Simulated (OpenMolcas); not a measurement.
**A workflow on VP2H6F4 (cis-V(PH3)2F4)**

Aim: a series of 10 runs (ROHF/ANO-RCC-MB, CASSCF(5,7)/ANO-RCC-VDZP, CASPT2[IPEA 0](5,7)/ANO-RCC-VDZP, PC-NEVPT2(5,7)/ANO-RCC-VDZP, MC-PDFT[ftrevPBE](5,7)/ANO-RCC-VDZP, SC-NEVPT2(5,7)/ANO-RCC-VDZP) of F4H6P2V. 

The results are computed with OpenMolcas 26.06.

1 further run of the same task is left out (set aside as unsound or not needed).

## (1) Starting point

VP2H6F4 has 13 atoms, charge 0, and is taken as a doublet. SMILES: `[F][V]([F])([F])([F])(<-[PH3])<-[PH3]`. Geometry: a GFN2-xTB relaxation, a rough one for these elements and not checked as a minimum.

Bond lengths: V1–P2 2.715 Å, V1–F6 1.785 Å, V1–P7 2.716 Å, V1–F11 1.785 Å, V1–F12 1.633 Å, V1–F13 1.636 Å, P2–H3 1.384 Å, P2–H4 1.384 Å, P2–H5 1.384 Å, P7–H8 1.384 Å, P7–H9 1.385 Å, P7–H10 1.384 Å. Some angles: P2–V1–F6 178.7°, P2–V1–P7 100.2°, P2–V1–F11 80.9°, P2–V1–F12 84.1°, P2–V1–F13 82.7°, F6–V1–P7 80.7°, F6–V1–F11 98.1°, F6–V1–F12 96.9°, F6–V1–F13 96.6°, P7–V1–F11 178.7°.

## (2) A single-point energy at ROHF/ANO-RCC-MB (DKH2) (run 1)

File coord.xyz:

```xyz
13

V     -0.771950     0.030320    -0.778630
P     -1.029350    -0.014310     1.924010
H     -0.561330    -1.003850     2.771680
H     -2.357550    -0.166900     2.280450
H     -0.785710     1.028610     2.800860
F     -0.632120     0.031460    -2.557990
P      1.934650     0.019270    -1.005740
H      2.733270    -1.079470    -0.740520
H      2.850870     0.953690    -0.552840
H      2.303630     0.120920    -2.335350
F     -2.553300     0.022930    -0.665930
F     -0.569520     1.636490    -0.565050
F     -0.561600    -1.579150    -0.574960
```

File step1.inp:

```
* F4H6P2V Hartree-Fock
>>> EXPORT MOLCAS_PRINT=2
&GATEWAY
Coord=coord.xyz
Basis=ANO-RCC-MB
Group=NoSym
&SEWARD
&SCF
UHF
Spin=2
PrOrbitals=1 2
&RASSCF
FileOrb=$Project.UnaOrb
Spin=2
Nactel=1 0 0
Inactive=47
Ras2=1
OutOrbitals=Canonical
OrbListing=Nothing
```

Started as:

```
$ export MOLCAS_MEM=1860
$ pymolcas step1.inp > step1.log
```

What it wrote:

```text
--- Start Module: gateway ---
[...]
--- Stop Module: gateway /rc=_RC_ALL_IS_WELL_ ---
[...]
      Basis functions           62
[...]
--- Start Module: scf ---
[...]
       Convergence after  19 Iterations
[...]
::    Total SCF energy                              -2032.6733994555
[...]
      Total spin, S                                     0.5038402413
[...]
--- Stop Module: scf /rc=_RC_ALL_IS_WELL_ ---
[...]
--- Start Module: rasscf ---
[...]
      Number of active orbitals                  1
[...]
      Spin quantum number                      0.5
[...]
      Active orbitals                            1
[...]
      Number of CSFs                             1
[...]
      Number of root(s) required                 1
[...]
      Convergence after  7 iterations
[...]
      printout of CI-coefficients larger than  0.05 for root  1
      energy=   -2032.672343
      conf/sym  1     Coeff  Weight
             1  u   1.00000 1.00000
      Natural orbitals and occupation numbers for root  1
      sym 1:   1.000000
      ************************************************************************************************************************
      *                                                    Final results                                                     *
[...]
::    RASSCF root number  1 Total energy:  -2032.67234281
[...]
      Total electronic charge=   95.000000
      Total            charge=   -0.000000
[...]
      Dipole Moment (debye):
      Origin of the operator (angstrom)=   -0.4570    0.0188   -0.4611
                   X=  4.8412E+00               Y= -9.7691E-02               Z=  4.9050E+00           Total=  6.8925E+00
      Quadrupole Moment (debye*angstrom):
[...]
--- Stop Module: rasscf /rc=_RC_ALL_IS_WELL_ ---
[...]
```

It took 17 s on 1 thread of AMD EPYC 7B13 (Zen 3), shared host; peak memory 0.42 GiB.

## (3) The vertical excitations at CASSCF(5,7)/ANO-RCC-VDZP (DKH2, RICD fitting, 5 states averaged) (run 2)

coord.xyz is that of step 2.

File step2.input:

```
>>> EXPORT MOLCAS_PRINT=2

&gateway
  coord
  coord.xyz
  basis
  ANO-RCC-MB
  group
  NoSym

&seward

&rasscf
  fileorb
  $CurrDir/step1.RasOrb
  alter
  2
  1 31 46
  1 32 47
  spin
  2
  nactel
  5 0 0
  inactive
  45
  ras2
  7
  ciroot
  5 5 1
  orblisting
  Nothing
>>> COPY $Project.RunFile RUNFIL1
>>> COPY $Project.RasOrb INPORB

&gateway
  coord
  coord.xyz
  basis
  ANO-RCC-VDZP
  group
  NoSym
  ricd

&seward
>>> COPY $Project.RunFile RUNFIL2

&expbas

&rasscf
  fileorb
  $Project.ExpOrb
  spin
  2
  nactel
  5 0 0
  inactive
  45
  ras2
  7
  ciroot
  5 5 1
  orblisting
  Nothing
```

Started as:

```
$ export MOLCAS_MEM=1860
$ pymolcas step2.input > step2.log
```

What it wrote, cut to the lines that bear on the results:

```text
--- Start Module: gateway ---
[...]
--- Stop Module: gateway /rc=_RC_ALL_IS_WELL_ ---
[...]
      Basis functions           62
[...]
      Number of active orbitals                  7
[...]
      Spin quantum number                      0.5
[...]
      Active orbitals                            7
[...]
      Number of CSFs                           490
[...]
      Number of root(s) required                 5
[...]
      Convergence after 32 iterations
[...]
      Natural orbitals and occupation numbers for root  1
      sym 1:   1.960788   1.959611   0.999485   0.039278   0.040029   0.000304   0.000505
      Natural orbitals and occupation numbers for root  2
      sym 1:   1.978968   1.955236   0.002535   1.008942   0.044282   0.009651   0.000386
      Natural orbitals and occupation numbers for root  3
      sym 1:   1.950347   1.970936   0.001959   0.049213   1.008119   0.001808   0.017618
[...]
::    RASSCF root number  1 Total energy:  -2032.70305527
::    RASSCF root number  2 Total energy:  -2032.65249275
[...]
      Basis functions          156
[...]
      Convergence after 32 iterations
[...]
      Natural orbitals and occupation numbers for root  2
      sym 1:   1.984588   1.986445   0.003948   0.010803   1.001012   0.003425   0.009779
      Natural orbitals and occupation numbers for root  3
      sym 1:   1.988334   1.987714   0.003415   1.002987   0.004879   0.004311   0.008360
      Natural orbitals and occupation numbers for root  4
      sym 1:   1.986864   1.983728   0.003930   0.010772   0.003970   1.001008   0.009729
      Natural orbitals and occupation numbers for root  5
      sym 1:   1.986081   1.988147   0.004832   0.009536   0.004840   0.004276   1.002287
      ************************************************************************************************************************
      *                                                    Final results                                                     *
[...]
::    RASSCF root number  2 Total energy:  -2033.14565210
::    RASSCF root number  3 Total energy:  -2033.14466306
::    RASSCF root number  4 Total energy:  -2033.11320266
::    RASSCF root number  5 Total energy:  -2033.03165422
[...]
      Dipole Moment (debye):
      Origin of the operator (angstrom)=   -0.4570    0.0188   -0.4611
                   X=  5.4574E+00               Y= -6.4861E-02               Z=  5.5374E+00           Total=  7.7750E+00
      Quadrupole Moment (debye*angstrom):
[...]
```

Wall time 89 s (1 thread of AMD EPYC 7B13 (Zen 3), shared host); peak memory 0.42 GiB.

The roots found:

```tsv
excited state	energy (eV)
1	1.022
2	1.049
3	1.905
4	4.124
```

Runs 3 to 5 aren't shown in full; the table further down has their settings and results.

## (4) The vertical excitations at MC-PDFT[ftrevPBE](5,7)/ANO-RCC-VDZP (DKH2, RICD fitting, 5 states averaged) (run 6)

coord.xyz is that of step 3.

File step6.inp:

```
* F4H6P2V MC-PDFT
&GATEWAY
Coord = coord.xyz
Basis = ANO-RCC-VDZP
Group = NoSym
RICD
&SEWARD
&RASSCF
FileOrb = $CurrDir/step2.RasOrb
Spin = 2
Nactel = 5 0 0
Inactive = 45
Ras2 = 7
CIRoot = 5 5 1
OrbListing = Nothing
&MCPDFT
KSDFT = FT:revPBE
```

Started as:

```
$ export MOLCAS_MEM=1860
$ pymolcas step6.inp > step6.log
```

What it wrote, cut to the lines that bear on the results:

```text
--- Start Module: gateway ---
[...]
--- Stop Module: gateway /rc=_RC_ALL_IS_WELL_ ---
[...]
      Basis functions          156
[...]
--- Start Module: rasscf ---
[...]
      Number of active orbitals                  7
[...]
      Spin quantum number                      0.5
[...]
      Active orbitals                            7
[...]
      Number of CSFs                           490
[...]
      Number of root(s) required                 5
[...]
      Convergence after  5 iterations
[...]
      printout of CI-coefficients larger than  0.05 for root  1
      energy=   -2033.183218
      conf/sym  1111111     Coeff  Weight
             1  22u0000  -0.89461 0.80033
            23  220000u   0.42945 0.18442
[...]
      Natural orbitals and occupation numbers for root  1
      sym 1:   1.987546   1.983736   1.001415   0.010073   0.004672   0.004115   0.008443
      Natural orbitals and occupation numbers for root  2
      sym 1:   1.984587   1.986445   0.003948   0.010804   1.001012   0.003425   0.009779
      Natural orbitals and occupation numbers for root  3
      sym 1:   1.988334   1.987714   0.003415   1.002988   0.004878   0.004311   0.008360
      Natural orbitals and occupation numbers for root  4
      sym 1:   1.986864   1.983728   0.003930   0.010771   0.003970   1.001008   0.009729
      Natural orbitals and occupation numbers for root  5
      sym 1:   1.986081   1.988148   0.004832   0.009536   0.004840   0.004276   1.002287
      ************************************************************************************************************************
      *                                                    Final results                                                     *
[...]
::    RASSCF root number  1 Total energy:  -2033.18321780
::    RASSCF root number  2 Total energy:  -2033.14565181
[...]
      Total electronic charge=   95.000000
      Total            charge=   -0.000000
[...]
      Dipole Moment (debye):
      Origin of the operator (angstrom)=   -0.4570    0.0188   -0.4611
                   X=  5.4574E+00               Y= -6.4884E-02               Z=  5.5374E+00           Total=  7.7750E+00
      Quadrupole Moment (debye*angstrom):
[...]
--- Start Module: mcpdft ---
[...]
::    MCPDFT root number  2 Total energy:  -2037.21684521
::    MCPDFT root number  3 Total energy:  -2037.23388670
::    MCPDFT root number  4 Total energy:  -2037.17815946
::    MCPDFT root number  5 Total energy:  -2037.10724819
[...]
```

It took 51 s on 1 thread of AMD EPYC 7B13 (Zen 3), shared host; peak memory 0.18 GiB.

The roots found:

```tsv
excited state	energy (eV)
1	1.212
2	0.748
3	2.265
4	4.194
```

Runs 7 to 9 aren't shown in full; the table further down has their settings and results.

## (5) The energy at SC-NEVPT2(5,7)/ANO-RCC-VDZP (DKH2, RICD fitting, pt2 variant SC-NEVPT2) (run 10)

coord.xyz is that of step 4.

File step10.inp:

```
>>> EXPORT MOLCAS_PRINT=2

&GATEWAY
 Coord
 coord.xyz
 Basis
 ANO-RCC-VDZP
 Group
 NoSym
 RICD

&SEWARD

&RASSCF
 FileOrb
 $CurrDir/step2.RasOrb
 Spin
 2
 Nactel
 5 0 0
 Inactive
 45
 Ras2
 7
 OrbListing
 Nothing

&CASPT2
 SC-NEVPT2
```

Started as:

```
$ export MOLCAS_MEM=1860
$ pymolcas step10.inp > step10.log
```

What it wrote:

```text
--- Start Module: gateway ---
[...]
--- Stop Module: gateway /rc=_RC_ALL_IS_WELL_ ---
[...]
      Basis functions          156
[...]
--- Start Module: rasscf ---
[...]
      Number of active orbitals                  7
[...]
      Spin quantum number                      0.5
[...]
      Active orbitals                            7
[...]
      Number of CSFs                           490
[...]
      Number of root(s) required                 1
[...]
      Convergence after 36 iterations
[...]
      printout of CI-coefficients larger than  0.05 for root  1
      energy=   -2033.196082
      conf/sym  1111111     Coeff  Weight
             1  22u0000   0.99219 0.98444
           116  uuud00d   0.05162 0.00266
      Natural orbitals and occupation numbers for root  1
      sym 1:   1.986318   1.982556   1.001227   0.011242   0.004712   0.004058   0.009887
      ************************************************************************************************************************
      *                                                    Final results                                                     *
[...]
::    RASSCF root number  1 Total energy:  -2033.19608233
[...]
      Total electronic charge=   95.000000
      Total            charge=   -0.000000
[...]
      Dipole Moment (debye):
      Origin of the operator (angstrom)=   -0.4570    0.0188   -0.4611
                   X=  5.8124E+00               Y= -6.0723E-02               Z=  5.9123E+00           Total=  8.2911E+00
      Quadrupole Moment (debye*angstrom):
[...]
--- Stop Module: rasscf /rc=_RC_ALL_IS_WELL_ ---
[...]
--- Start Module: caspt2 ---
[...]
      E2 (Variational):          -1.3442964559
[...]
      E2 (Variational):          -1.3420383467
      Total energy:           -2034.5381206751
[...]
      Reference weight:           0.73048
[...]
::    SC-NEVPT2 Root  1     Total energy:  -2034.53812068
[...]
--- Stop Module: caspt2 /rc=_RC_ALL_IS_WELL_ ---
[...]
```

Run time: 75 s. Hardware: 1 thread of AMD EPYC 7B13 (Zen 3), shared host; peak memory 0.27 GiB.

## (6) All runs side by side

```tsv
run	level	integral approximation	task	partner	energy (Eh)	dipole moment (D) of the reference	wall time
1	ROHF/ANO-RCC-MB (DKH2)	none	energy	base	-2032.672343	6.89	17 s
2	CASSCF(5,7)/ANO-RCC-VDZP (DKH2, RICD fitting, 5 states averaged)	RICD	excited	base	-2033.183218	8.27	89 s
3	CASSCF(5,7)/ANO-RCC-VDZP (DKH2, RICD fitting, multiplet size 2, 5 states averaged)	RICD	magnetism	base	-2033.183218	–	33 s
4	CASPT2[IPEA 0](5,7)/ANO-RCC-VDZP (DKH2, RICD fitting, ipea shift 0 Eh, multiplet size 2, pt2 variant XMS, 5 states averaged)	RICD	magnetism	base	-2034.615968	–	1.9 min
5	PC-NEVPT2(5,7)/ANO-RCC-VDZP (DKH2, RICD fitting, pt2 variant QD-PC-NEVPT2, 5 states averaged)	RICD	excited	base	-2034.566731	8.27	64 s
6	MC-PDFT[ftrevPBE](5,7)/ANO-RCC-VDZP (DKH2, RICD fitting, 5 states averaged)	RICD	excited	base	-2037.261386	8.27	51 s
7	CASPT2[IPEA 0](5,7)/ANO-RCC-VDZP (DKH2, RICD fitting, ipea shift 0 Eh, pt2 variant SS)	RICD	energy	other spin	-2034.353522	10.24	3.8 min
8	SC-NEVPT2(5,7)/ANO-RCC-VDZP (DKH2, RICD fitting, pt2 variant SC-NEVPT2)	RICD	energy	other spin	-2034.286580	10.24	3.5 min
9	CASPT2[IPEA 0](5,7)/ANO-RCC-VDZP (DKH2, RICD fitting, ipea shift 0 Eh, pt2 variant SS)	RICD	energy	base	-2034.600823	8.29	90 s
10	SC-NEVPT2(5,7)/ANO-RCC-VDZP (DKH2, RICD fitting, pt2 variant SC-NEVPT2)	RICD	energy	base	-2034.538121	8.29	75 s
```

## (7) What came out

| quantity | value |
| --- | --- |
| run 10, SC-NEVPT2(5,7)/ANO-RCC-VDZP: total energy | -2034.53812 Eh |
| run 10, SC-NEVPT2(5,7)/ANO-RCC-VDZP: dipole moment (CASSCF density) | 8.29 D |

In words: In run 1 the basis is minimal, so the values are rough. All runs together took 16 min, the longest 3.8 min.
